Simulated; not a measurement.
# CuO: energy against volume, part 2 of 2

The task, for CuO: follow the energy without spin against volume.

DFT PBE+U, scalar-relativistic, plane waves, PAW. Earlier steps stand in the parts before.

### 8 V/V0 = 1.18, start: no spin polarisation

File input.yaml:

```yaml
crystal:
  lattice:
    - [1.5891835966, 0.9175155773, 6.0895965326]
    - [-1.5891835966, 0.9175155773, 6.0895965326]
    - [0.0, -1.8350311546, 6.0895965326]
  atoms:
    - { symbol: Cu, position: [0.0, 0.0, 0.0] }
    - { symbol: Cu, position: [0.5, 0.5, 0.5] }
    - { symbol: O, position: [0.1065872859, 0.1065872859, 0.1065872859] }
    - { symbol: O, position: [0.8934127141, 0.8934127141, 0.8934127141] }
basis:
  ecutwfc: 420
kpoints:
  mp_grid: { grid: [18, 18, 18] }
hamiltonian:
  xc: pbe
  hubbard: { sites: [{ species: Cu, l: d, u_eff: 4.0 }] }
scf:
  occupations: { method: gaussian, width: 0.1 }
output:
  forces: true
  stress: true
  eigenvalues: true
  write_density: true
  write_potential: true
  elf: true
  volumetric_format: npy
```

Started as:

```console
dft run input.yaml --threads 1 --pin off --max-ram 2560MiB --backend cpu --events-out ev --progress --plain --runs-dir out
```

Standard output:

```text
Warning: RAYON_NUM_THREADS=1 ignored (pool sized by the plan → 1); use --threads N
basis.fft_grid_basis auto: the FFT boxes are laid along the combinations [[1, -1, 0], [0, 1, 0], [0, -1, 1]] of the cell's own vectors, 3.178, 6.360 and 3.178 Å long. The dense box has 24×45×24 points. Along the cell's own vectors, as sized, it would have 45×45×45, 3.52 times as many. Of the 12 symmetry operations that the crystal satisfies within crystal.symmetry.tolerance (time reversal apart; of a slab, those that keep its plane) the dense box along the cell's own vectors carries 12, and the one as laid loses 8 of those. basis.fft_grid_basis: typed keeps the cell's own vectors: state it where this run's energies or levels are differenced outside the engine with another run's, or held beside a run that keeps those vectors. Those combinations have planes normal to reciprocal vector 3, as the cell's own vectors have. Each planar average written beside output.write_density, output.write_potential has a row for each plane of the box: 24. The volumetric files lie along those combinations, not along the cell's own vectors: a cube or XSF file states them, and fields.json those of NumPy files.
Cu: projections on atomic orbitals take those of the free atom [Ne] 3s2 3p6 3d10 4s1, of charge +0.00 (hamiltonian.pseudopotentials.projection_atoms); the dataset's partial waves leave at most 2.0e-6 of an orbital's norm unspanned inside its sphere
O: projections on atomic orbitals take those of the free atom [He] 2s2 2p4, of charge +0.00 (hamiltonian.pseudopotentials.projection_atoms); the dataset's partial waves leave at most 1.9e-8 of an orbital's norm unspanned inside its sphere
Engine: dft, aarch64-unknown-linux-gnu
Pseudopotentials: kind: paw
Pseudopotential: Cu, paw, valence charge 19, recommended cutoff 420 eV (normal), Cu.paw
Pseudopotential: O, paw, valence charge 6, recommended cutoff 420 eV (normal), O.paw
Functional definition: PBE
  parameter kappa = 0.804
  parameter beta = 0.06672455060314922
  exchange = pbe_x(kappa = kappa, mu = beta*pi^2/3)
  correlation = pbe_c(beta = beta)
Crystal: 4 atoms, lattice volume = 53.275 Å³
Basis set: ecut = 420 eV, 1011 PW (Γ), FFT grids on a1−a2, a2, −a2+a3, exchange–correlation on 48×90×48 points (8 copies of the dense FFT grid, shifted against one another)
Bands: 30, of which v1, the nominal top of the filled ones, is band 25 counted from 1 (24 counted from 0)
Symmetry: 12 space group operations
Space group: R-3m (ITA 166), of the structure as read, at distance tolerance 3.8e-5 Å
k-points: 580 of 5832
Non-local potential: Cu, projectors of the file, l = 0: 3, l = 1: 2, l = 2: 3, l = 3: 1
Non-local potential: O, projectors of the file, l = 0: 2, l = 1: 2, l = 2: 1
PAW form: soft (Blöchl's): semilocal exchange-correlation on the pseudo side does not see the compensation charge
PAW one-centre angular grid: Cu, 590 points (default); XC on 64 Gauss nodes
PAW one-centre angular grid: O, 110 points (default); XC on 64 Gauss nodes
Initial density: superposition of atomic densities (chi_scale 0.1, normalization cell, long waves of neutral atoms under a Hubbard term (reshape's long-wave potential 0.48 eV rms, cloud 1.98 Å wide))
Initial wavefunctions: pseudopotential atomic-orbital guess
Functional: x = pbe(κ = 0.804, μ = 0.2195149727645171), c = pbe(β = 0.06672455060314922)
SCF iter   1: F=—  HF=-14379.975540 eV  |F-HF|=—  |Δ(HF+E_count)|=         —  Δρ=9.61e-2  dr2=4.13e0  ethr=3.10e-3  ⟨swp⟩=4.9  Hψ=59963  notcnv=0
preconditioner: auto → LDOS  [metal: Δε(μ)=0.004 eV  Ē_g=10.916 eV  σ=0.100 eV  W_gap=0.02  n_scr=22 (ndim 8)  ℏωp=29.7 eV  f_vac=0.043  D(μ)=2.64/eV (n_scr^D=28)  β→1.0]
SCF iter   2: F=—  HF=-14385.138415 eV  |F-HF|=—  |Δ(HF+E_count)|=    5.16e0  Δρ=4.10e-1  dr2=7.31e1  ethr=3.10e-3  ⟨swp⟩=3.0  Hψ=42958  notcnv=0  defer=230  recentre
SCF iter   3: F=—  HF=-14379.796759 eV  |F-HF|=—  |Δ(HF+E_count)|=    5.34e0  Δρ=7.36e-2  dr2=2.45e0  ethr=3.10e-3  ⟨swp⟩=3.2  Hψ=48730  notcnv=0  defer=129
SCF iter   4: F=—  HF=-14379.684429 eV  |F-HF|=—  |Δ(HF+E_count)|=   1.12e-1  Δρ=5.52e-2  dr2=1.41e0  ethr=3.10e-3  ⟨swp⟩=2.0  Hψ=24324  notcnv=0  defer=133
SCF iter   5: F=—  HF=-14379.611472 eV  |F-HF|=—  |Δ(HF+E_count)|=   7.30e-2  Δρ=3.60e-2  dr2=5.46e-1  ethr=2.82e-3  ⟨swp⟩=2.1  Hψ=20348  notcnv=0  defer=155
SCF iter   6: F=—  HF=-14379.623771 eV  |F-HF|=—  |Δ(HF+E_count)|=   1.23e-2  Δρ=2.71e-2  dr2=1.92e-1  ethr=1.09e-3  ⟨swp⟩=3.0  Hψ=32404  notcnv=0  defer=116
SCF iter   7: F=—  HF=-14379.650739 eV  |F-HF|=—  |Δ(HF+E_count)|=   2.70e-2  Δρ=2.73e-2  dr2=3.09e-1  ethr=3.85e-4  ⟨swp⟩=2.1  Hψ=20137  notcnv=0  defer=98
SCF iter   8: F=—  HF=-14379.638435 eV  |F-HF|=—  |Δ(HF+E_count)|=   1.23e-2  Δρ=1.13e-2  dr2=5.94e-2  ethr=3.85e-4  ⟨swp⟩=2.0  Hψ=19652  notcnv=0  defer=94
SCF iter   9: F=—  HF=-14379.634378 eV  |F-HF|=—  |Δ(HF+E_count)|=   4.06e-3  Δρ=2.81e-3  dr2=1.08e-3  ethr=1.19e-4  ⟨swp⟩=1.2  Hψ=21872  notcnv=0  defer=17
SCF iter  10: F=—  HF=-14379.635044 eV  |F-HF|=—  |Δ(HF+E_count)|=   6.66e-4  Δρ=3.22e-3  dr2=5.34e-3  ethr=2.16e-6  ⟨swp⟩=2.0  Hψ=26036  notcnv=0  defer=17
SCF iter  11: F=—  HF=-14379.634673 eV  |F-HF|=—  |Δ(HF+E_count)|=   3.70e-4  Δρ=8.90e-4  dr2=4.26e-4  ethr=2.16e-6  ⟨swp⟩=2.0  Hψ=21705  notcnv=0  defer=17
SCF iter  12: F=—  HF=-14379.634652 eV  |F-HF|=—  |Δ(HF+E_count)|=   2.18e-5  Δρ=3.77e-4  dr2=4.03e-5  ethr=8.52e-7  ⟨swp⟩=1.0  Hψ=17455  notcnv=0  defer=17
SCF iter  13: F=—  HF=-14379.634660 eV  |F-HF|=—  |Δ(HF+E_count)|=   8.00e-6  Δρ=2.49e-4  dr2=1.36e-5  ethr=8.07e-8  ⟨swp⟩=2.0  Hψ=27422  notcnv=0  defer=17
SCF iter  14: F=—  HF=-14379.634659 eV  |F-HF|=—  |Δ(HF+E_count)|=   1.13e-6  Δρ=1.07e-4  dr2=2.49e-6  ethr=2.72e-8  ⟨swp⟩=2.2  Hψ=26108  notcnv=0  defer=17
SCF iter  15: F=—  HF=-14379.634659 eV  |F-HF|=—  |Δ(HF+E_count)|=   5.72e-7  Δρ=4.43e-5  dr2=4.34e-7  ethr=4.98e-9  ⟨swp⟩=2.4  Hψ=26981  notcnv=0  defer=17
SCF iter  16: F=—  HF=-14379.634659 eV  |F-HF|=—  |Δ(HF+E_count)|=   1.14e-7  Δρ=3.37e-5  dr2=3.91e-7  ethr=8.68e-10  ⟨swp⟩=2.0  Hψ=25798  notcnv=0  defer=17
SCF iter  17: F=-14379.634659 eV  HF=-14379.634659 eV  |F-HF|=5.07e-8  |Δ(HF+E_count)|=   2.86e-8  Δρ=1.46e-5  dr2=6.04e-8  ethr=2.00e-10  ⟨swp⟩=5.3  Hψ=105302  notcnv=0
SCF 1 converged in 17 iterations: F = -14379.634659 eV  dr2 = 6.04e-8
SCF converged after 17 iterations
Free energy (F): -14379.634659 eV
Harris-Foulkes:  -14379.634659 eV  (|F-HF|=5.07e-8)
Internal energy: -14379.612653 eV  (E = F + TS)
E sigma→0 (E₀):  -14379.623656 eV
Entropy (-TS):   -0.022006 eV (-5.501 meV/atom)
Fermi energy:    6.888809 eV
--- Per-component energies (eV) ---
  E_band       = -1072.033233
  E_kinetic    = 933.736283
  E_local      = -10877.116234  (includes V_loc(G=0)·N_el)
  E_nonlocal   = 886.668502
  E_hartree    = 4707.271561
  E_xc         = -318.624413
  E_vxc        = -408.491597  (∫ρ·V_xc dr)
  E_hubbard    = 1.648617  (on-site DFT+U / exact-exchange correction)
  E_vhub       = -34.830869  (the Hubbard potential's part of the band-sum identity)
  E_paw        = -3647.588472  (= ΣΔE_a)
  E_vpaw       = -986.544116  (= ΣTr[D̂ρ^β])
  E_aug_tail   = 0.005233  (compensation charges beyond the density's cutoff)
  E_ewald      = -6065.613730
  E_smearing   = -0.022006  (= −TS)
  E_closure    = 0.000000  (closes the sum)
  Σ components = -14379.634659   (vs F -14379.634659, Δ=0.00e0)
--- Forces (eV/Å), atoms counted from 1 ---
  atom   1  Cu    -0.00000000    -0.00000000     0.00000000
  atom   2  Cu     0.00000000     0.00000000     0.00000000
  atom   3  O     -0.00000000    -0.00000000    -0.07811253
  atom   4  O      0.00000000     0.00000000     0.07811253
  max |Σ_I F_I| component: 9.25e-18 eV/Å
--- Stress (GPa, compression-positive) ---
      -10.935903      -0.000000      -0.000000
       -0.000000     -10.935903       0.000000
       -0.000000      -0.000000     -23.616980
  P = ⅓ Tr σ = -15.1629 GPa (-151.629 kbar)
--- Band table (eV; the first three rows and the last of 580) ---
  k-point 0: bands = ["-104.4117", "-103.6662", "-61.7815", "-61.7815", "-61.7755", "-61.1617", "-61.0101", "-61.0101", "-10.8945", "-9.9799", "0.9539", "2.5931", "2.5931", "3.6603", "3.7937", "3.7937", "4.2079", "4.2079", "4.4292", "4.4550", "4.4550", "4.8109", "5.6310", "5.6310", "7.4590", "7.4590", "8.6355", "13.8518", "13.9802", "20.0279"]
  k-point 1: bands = ["-104.4117", "-103.6662", "-61.7816", "-61.7815", "-61.7755", "-61.1617", "-61.0102", "-61.0101", "-10.8765", "-9.9779", "0.9847", "2.5622", "2.6077", "3.6623", "3.7741", "3.7797", "4.2002", "4.2201", "4.4376", "4.4393", "4.4445", "4.8528", "5.5417", "5.6458", "7.3924", "7.4405", "8.7316", "13.8890", "14.0912", "20.0759"]
  k-point 2: bands = ["-104.4117", "-103.6661", "-61.7821", "-61.7816", "-61.7755", "-61.1617", "-61.0107", "-61.0102", "-10.8239", "-9.9723", "1.0746", "2.4815", "2.6506", "3.6144", "3.7400", "3.7520", "4.1744", "4.2554", "4.3924", "4.3985", "4.5001", "4.9475", "5.3486", "5.6813", "7.2097", "7.3905", "8.9771", "13.9848", "14.4135", "20.2130"]
  k-point 579: bands = ["-104.4116", "-103.6661", "-61.7815", "-61.7815", "-61.7756", "-61.1617", "-61.0101", "-61.0101", "-10.7680", "-10.1416", "1.7487", "2.6935", "2.6935", "3.0083", "3.8271", "3.8271", "3.8550", "4.0243", "4.0243", "4.2024", "4.2024", "4.6983", "6.1996", "6.1996", "7.1867", "7.1867", "10.3171", "11.4798", "15.7841", "18.5458"]
Occupation matrices written to <dir>
```

Run time: 1.8 min. Hardware: 1 thread of Arm Neoverse V1, shared host; peak memory 1.4 GiB.

Axes a, b and c in the maps are those of this run's conventional cell (a, b, c = 3.178, 3.178, 18.269 Å).

Density in a lattice plane of the grid's cell (edges 3.18 and 18.27 Å, at 0.000 of the third edge), which holds Cu and O.

Values in e/Å³, 12 rows by 6 columns:
```
 4.15  1.35  0.17  0.05  0.17  1.36
 0.21  0.17  0.25  0.46  0.26  0.17
 0.02  0.05  0.16  0.28  0.16  0.05
 0.05  0.09  0.25  0.46  0.24  0.09
 0.06  0.07  0.16  0.25  0.16  0.07
70.06  8.31  0.28  0.10  0.28  8.31
 0.06  0.07  0.16  0.25  0.16  0.07
 0.05  0.09  0.24  0.46  0.25  0.09
 0.02  0.05  0.16  0.28  0.16  0.05
 0.21  0.17  0.26  0.46  0.25  0.17
 4.15  1.36  0.17  0.05  0.17  1.35
70.25  8.38  0.28  0.06  0.28  8.38
```
Columns run along the first of these edges and rows up along the second, over one cell in 6 and 12 even steps from the bottom left corner. Atoms in the plane (fractional): Cu at (0.00, 0.00), Cu at (0.00, 0.50), O at (0.00, 0.11), O at (0.00, 0.89).

ELF in the same plane.

Ten even steps from ' ' (0.01) to '@' (0.93):
```
::....  ....
==%%==  ==%%
##==  ..  ==
    ..::..  
    --++--  
    ......  
  ..........
    ..::..  
....--**--..
@@--      --
....--**--..
    ..::..  
  ..........
    ......  
    --++--  
    ..::..  
##==  ..  ==
==%%==  ==%%
::....  ....
@@--..  ..--
```
Columns run along the first of these edges and rows up along the second, over one cell in 6 and 20 even steps from the bottom left corner. Atoms in the plane (fractional): Cu at (0.00, 0.00), Cu at (0.00, 0.50), O at (0.00, 0.11), O at (0.00, 0.89).

Both are smooth fields of the valence electrons: close to the nuclei they are not physical.

Maxima of ELF outside the ion cores: 0.85 in the shell around O, 0.6 Å from O.

This run gives -3594.9059 eV/atom at zero smearing, pressure -15.16 GPa, largest force 0.078 eV/Å and no gap on the mesh. The log warns that the count of filled bands differs between k-points.

### 9 The sweep of the volume side by side

The cell is scaled evenly at fixed fractional positions; V0 is the volume of the base cell. Start: no spin polarisation.

| V/V0 | energy above the lowest (meV/atom) | pressure (GPa) |
| --- | --- | --- |
| 0.80 | 305 | 53.3 |
| 0.86 | 131 | 30.4 |
| 0.92 | 38.1 | 14.4 |
| 0.96 | 9.11 | 6.5 |
| 1.00 | 0.00 | 0.2 |
| 1.04 | 6.67 | -4.7 |
| 1.10 | 39.2 | -10.3 |
| 1.18 | 112 | -15.2 |

### 10 What came out

The summary covers parts 1 to 2.

| quantity | value |
| --- | --- |
| lowest point, start “no spin polarisation” | V/V0 = 1.00 |

For the start “no spin polarisation” the lowest point lies at V/V0 = 1.00. The pressure passes through zero near V/V0 = 1.002, about 11.31 Å³/atom. The base cell is magnetic, so this curve without spin is not the ground state's. Spin polarisation is off in the runs that give these values; a magnetic solution could lie lower.
